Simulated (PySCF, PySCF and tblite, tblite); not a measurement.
# C5H13Si+: a path driven as a shift of bonds, and NMR exchange, part 2 of 2

PySCF and tblite. Atoms count from 0. Earlier steps stand in the parts before.

## 10. Shieldings, saddle of leg 1: revPBE/pcSseg-1

Job settings and geometry (Å):

```
{"job": {"kind": "nmr", "xc": "revPBE", "basis": "pcSseg-1", "pop": false}, "charge": 1, "multiplicity": 1}
C      0.558877     0.276077     1.430621
C      0.393133     0.198547    -0.087322
C      1.454183    -0.787810    -0.732222
C     -0.877953    -0.270937    -0.565595
C      0.607518     1.609805    -0.769741
Si    -2.368280    -0.950664     0.424390
H      1.575238     0.610017     1.682238
H     -0.147172     0.992037     1.876575
H      0.407193    -0.707110     1.902387
H      1.387491    -0.817687    -1.828063
H      1.346540    -1.801617    -0.324448
H      2.438893    -0.389043    -0.444281
H     -0.950093    -0.318817    -1.665232
H     -0.125159     2.340987    -0.403185
H      0.562693     1.555800    -1.865920
H      1.615014     1.935001    -0.467947
H     -3.567327    -0.848289    -0.435153
H     -2.449316    -0.270442     1.734598
H     -1.861475    -2.355856     0.538300
```

Log:

```text
coarse grid: 15120 points
cycle   1  E = -487.2380730904  dE =  2.586e-01  |g| = 5.012e-01  |ddm| = 3.624e+00
cycle   2  E = -486.8441978673  dE =  3.939e-01  |g| = 1.251e+00  |ddm| = 1.503e+00
cycle   3  E = -487.2920138923  dE = -4.478e-01  |g| = 2.615e-01  |ddm| = 1.156e+00
cycle   4  E = -487.3095803147  dE = -1.757e-02  |g| = 5.028e-02  |ddm| = 2.353e-01
cycle   5  E = -487.3102054836  dE = -6.252e-04  |g| = 1.618e-02  |ddm| = 7.228e-02
cycle   6  E = -487.3102923655  dE = -8.688e-05  |g| = 9.451e-03  |ddm| = 3.228e-02
cycle   7  E = -487.3103203249  dE = -2.796e-05  |g| = 1.854e-03  |ddm| = 1.055e-02
cycle   8  E = -487.3103212245  dE = -8.996e-07  |g| = 5.152e-04  |ddm| = 2.341e-03
final grid: 137808 points
cycle   9  E = -487.3545566681  dE = -6.432e-05  |g| = 1.382e-02  |ddm| = 5.570e-02
cycle  10  E = -487.3544534948  dE =  1.032e-04  |g| = 2.304e-02  |ddm| = 3.332e-02
cycle  11  E = -487.3546065812  dE = -1.531e-04  |g| = 2.599e-03  |ddm| = 2.420e-02
cycle  12  E = -487.3546085199  dE = -1.939e-06  |g| = 6.177e-04  |ddm| = 3.457e-03
cycle  13  E = -487.3546085978  dE = -7.792e-08  |g| = 2.050e-04  |ddm| = 5.436e-04
cycle  14  E = -487.3546086087  dE = -1.084e-08  |g| = 9.836e-05  |ddm| = 2.618e-04
cycle  15  E = -487.3546086114  dE = -2.682e-09  |g| = 2.105e-05  |ddm| = 1.011e-04
cycle  16  E = -487.3546086115  dE = -1.576e-10  |g| = 2.732e-06  |ddm| = 3.274e-05
converged SCF energy = -487.3546086115

GIAO shielding tensors (ppm)
atom      isotropic    diamagn.    paramagn.     s11        s22        s33       span
  0 C      151.439     249.302     -97.863    136.513    144.024    173.781     37.267
  1 C       77.674     252.998    -175.324     29.078     53.460    150.485    121.406
  2 C      134.556     249.006    -114.450     97.118    129.343    177.207     80.089
  3 C     -224.612     263.794    -488.407   -579.904   -230.114    136.181    716.084
  4 C      139.377     248.225    -108.848     99.435    140.104    178.590     79.155
  5 Si     389.863     881.059    -491.195    366.608    389.683    413.299     46.691
  6 H       29.142      30.841      -1.699     25.512     28.324     33.591      8.079
  7 H       29.187      31.784      -2.597     26.171     27.106     34.285      8.114
  8 H       29.278      31.820      -2.542     26.256     27.408     34.171      7.915
  9 H       29.269      30.750      -1.481     25.755     27.193     34.859      9.104
 10 H       29.387      30.989      -1.603     25.599     27.429     35.133      9.534
 11 H       28.320      30.277      -1.957     25.314     26.780     32.866      7.552
 12 H       15.125      33.770     -18.645     -5.173     24.195     26.352     31.525
 13 H       29.191      30.389      -1.198     25.267     27.171     35.135      9.868
 14 H       29.422      30.436      -1.014     25.609     27.309     35.348      9.739
 15 H       28.434      30.003      -1.569     25.343     27.078     32.882      7.539
 16 H       26.239      27.186      -0.948     22.930     24.525     31.261      8.331
 17 H       26.172      28.570      -2.398     22.327     26.896     29.292      6.965
 18 H       26.156      27.811      -1.654     23.256     25.206     30.007      6.751
```

Wall time 43 s (1 thread of Arm Neoverse V1, shared host); peak memory 0.69 GiB.

This run: HOMO -12.61 eV, LUMO -9.88 eV.

Orbitals, density, ELF and potential are computed afterwards from the orbital file.

Frontier orbitals at revPBE/pcSseg-1, with the share of their density that lies nearest to each atom:

```tsv
orbital	energy (eV)	lies on
HOMO	-12.61	C1, C3 about 17 % each; C0, C2, C4 about 8 % each; Si5 7 %
LUMO	-9.88	C3 58 %; H12, H18 about 7 % each
```

ELF in a plane through or near 5 of the atoms.

Ten even steps from ' ' (0.00) to '@' (1.00):
```
                                                        
                                                        
                                                        
                    ..                                  
                  --**--..::##%%++                      
                  **%%**--%%@@@@@@::                    
                  ::++====@@@@@@@@..                    
                      ..::##@@@@**      ..              
              ##%%##::      ..      --##%%++..          
            ::@@@@@@##==--..      ..%%@@@@@@++          
            ==@@@@@@%%--**--      ::@@@@@@@@##..        
            ..%%@@%%--##====      ..%%@@@@@@**          
                ::**@@@@**::        --##%%++..          
                ==@@@@@@%%..          ..::              
                **@@@@@@%%..                            
                ..##@@@@==                              
                    ....                                
                                                        
                                                        
                                                        
```
The map spans 12.0 Å across and 9.2 Å up, centred on the molecule. Atoms in the plane (x, y in Å): C2 (-1.2, -0.6), H8 (0.4, 1.7), H9 (-1.3, -1.7), H11 (-2.1, -0.1), H18 (2.7, -0.3).

On the surface of density 0.002 e/bohr³ the electrostatic potential runs from 3.81 to 5.89 V.

## 11. Kinetics and line shapes

Job settings and geometry (Å):

```
{"job": {"smiles": "C[C+](C)C(C)[SiH3]", "charge": 1, "mult": 1, "motion": "shift", "what": "1,2-shift in a cation", "atoms": [4, 3, 1], "drives": [{"terms": [["d", [4, 3], 1], ["d", [4, 1], -1]], "neg": true, "n": 14}], "study": "path", "level": {"kind": "nmr", "xc": "revPBE", "basis": "pcSseg-1"}, "fields": [250, 270, 900], "first": 1, "seed": 601, "refine": {"xc": "B3LYP", "basis": "def2-SVP"}, "kind": "path"}, "charge": 1, "multiplicity": 1}
C      1.155172     0.378704     1.314968
C      0.710681    -0.254368     0.061291
C      1.354388    -1.523546    -0.318167
C     -0.266287     0.332573    -0.741051
C     -0.618469     1.791362    -0.578632
Si    -1.931649    -0.742354    -0.074802
H      1.808965     1.219702     1.065645
H      0.326484     0.805349     1.877378
H      1.714788    -0.306371     1.945719
H      0.982607    -1.926122    -1.256473
H      1.245491    -2.267075     0.472749
H      2.429401    -1.354294    -0.415627
H     -0.252780     0.005572    -1.778760
H     -0.936060     2.037545     0.431829
H     -1.410441     2.074735    -1.265687
H      0.253178     2.404278    -0.807753
H     -2.933164    -0.134238    -0.940085
H     -2.025064    -0.390804     1.338729
H     -1.617046    -2.141397    -0.338733
```

Log:

```text
stationary points (kcal/mol above the start)
  n  kind          group   xTB      DFT    lowest mode
  0  minimum      C1       0.00     0.00     100.2
  1  saddle       C1      41.03    37.07    -201.6
  2  minimum      C1       0.00     0.00      98.8

GFN2-xTB energies: T/K, barrier G, reaction G (kcal/mol), k forward, k back (1/s)
 150.00    40.00    -0.00   1.67e-46   1.65e-46
 200.00    40.09    -0.00   6.45e-32    6.4e-32
 250.00    40.20    -0.00   3.74e-23   3.71e-23
 298.15    40.32    -0.00   1.74e-17   1.73e-17
 350.00    40.44    -0.00   4.06e-13   4.03e-13
 400.00    40.57    -0.01   5.65e-10   5.61e-10
 500.00    40.85    -0.01   1.46e-05   1.45e-05

B3LYP-D3(BJ)/def2-SVP energies: T/K, barrier G, reaction G (kcal/mol), k forward, k back (1/s)
 150.00    37.73    -0.00   3.31e-43   3.29e-43
 200.00    37.83    -0.00   1.92e-29    1.9e-29
 250.00    37.94    -0.00   3.56e-21   3.53e-21
 298.15    38.05    -0.00   7.96e-16    7.9e-16
 350.00    38.18    -0.01   1.05e-11   1.04e-11
 400.00    38.31    -0.01   9.75e-09   9.68e-09
 500.00    38.58    -0.01   0.000142   0.000141

revPBE/pcSseg-1 + D3(BJ) energies: T/K, barrier G, reaction G (kcal/mol), k forward, k back (1/s)
 150.00    36.03    -0.00      1e-40   9.94e-41
 200.00    36.13    -0.00   1.39e-27   1.38e-27
 250.00    36.24    -0.00    1.1e-19   1.09e-19
 298.15    36.35    -0.00   1.41e-14    1.4e-14
 350.00    36.48    -0.01   1.22e-10   1.21e-10
 400.00    36.61    -0.01   8.31e-08   8.25e-08
 500.00    36.88    -0.01   0.000789   0.000784
```

Barriers by level (kcal/mol; entropies in cal/(mol K)). Zero-point and thermal terms come from xTB in every row. ΔG‡ leaves symmetry out; the rate counts one path; effective ΔG‡, where given, is the barrier that would give that rate by Eyring's equation alone:

```tsv
level	ΔE‡	with zero-point	ΔH‡	ΔS‡	ΔG‡ (298 K)	ΔE of reaction	k at 298 K (1/s)	effective ΔG‡
GFN2-xTB	41.03	39.87	39.55	-2.6	40.32	0.00	1.7e-17	40.32
B3LYP-D3(BJ)/def2-SVP	38.77	37.61	37.28	-2.6	38.05	0.00	8e-16	38.05
revPBE/pcSseg-1 + D3(BJ)	37.07	35.90	35.58	-2.6	36.35	0.00	1.4e-14	36.35
```

Sites that the driver pairs across this motion, and where their lines would merge (no couplings; faster rotations or exchange between molecules can average them sooner):

```tsv
nucleus	sites: shielding (ppm)	proton frequency (MHz)	spread (Hz)	coalescence (K)	lines at 298 K
¹³C	C2: 137.2; C4: 159.9	250	1427	above 800	2
¹³C	C2: 137.2; C4: 159.9	270	1541	above 800	2
¹³C	C2: 137.2; C4: 159.9	900	5137	above 800	2
¹H	H9, H10, H11: 28.05; H13, H14, H15: 29.25	250	300	794	2
¹H	H9, H10, H11: 28.05; H13, H14, H15: 29.25	270	324	797	2
¹H	H9, H10, H11: 28.05; H13, H14, H15: 29.25	900	1081	above 800	2
```

## 12. Summary of results

What follows sums up all 2 parts.

| quantity | value |
| --- | --- |
| barrier (revPBE/pcSseg-1 + D3(BJ)) | ΔE‡ 37.1, ΔG‡(298 K) 36.4 kcal/mol |
| barrier (GFN2-xTB) | ΔE‡ 41.0 kcal/mol |
| rate at 298 K | 1.4e-14 s⁻¹ |
| end of the path | the start, renumbered or mirrored |
| coalescence of ¹H H9 | 797 K at 270 MHz |
| stages that failed or stayed incomplete | 1 |

DFT puts the top 37.1 kcal/mol above the start (xTB: 41.0); the rate from the DFT barrier is 1.4e-14 s⁻¹ at 298 K. An error of 1.4 kcal/mol changes that rate tenfold. The ¹H lines of H9 and its partners, 324 Hz apart at 270 MHz, merge at 797 K, so by this path alone the exchange at 298 K is slow for them; other paths were not followed.
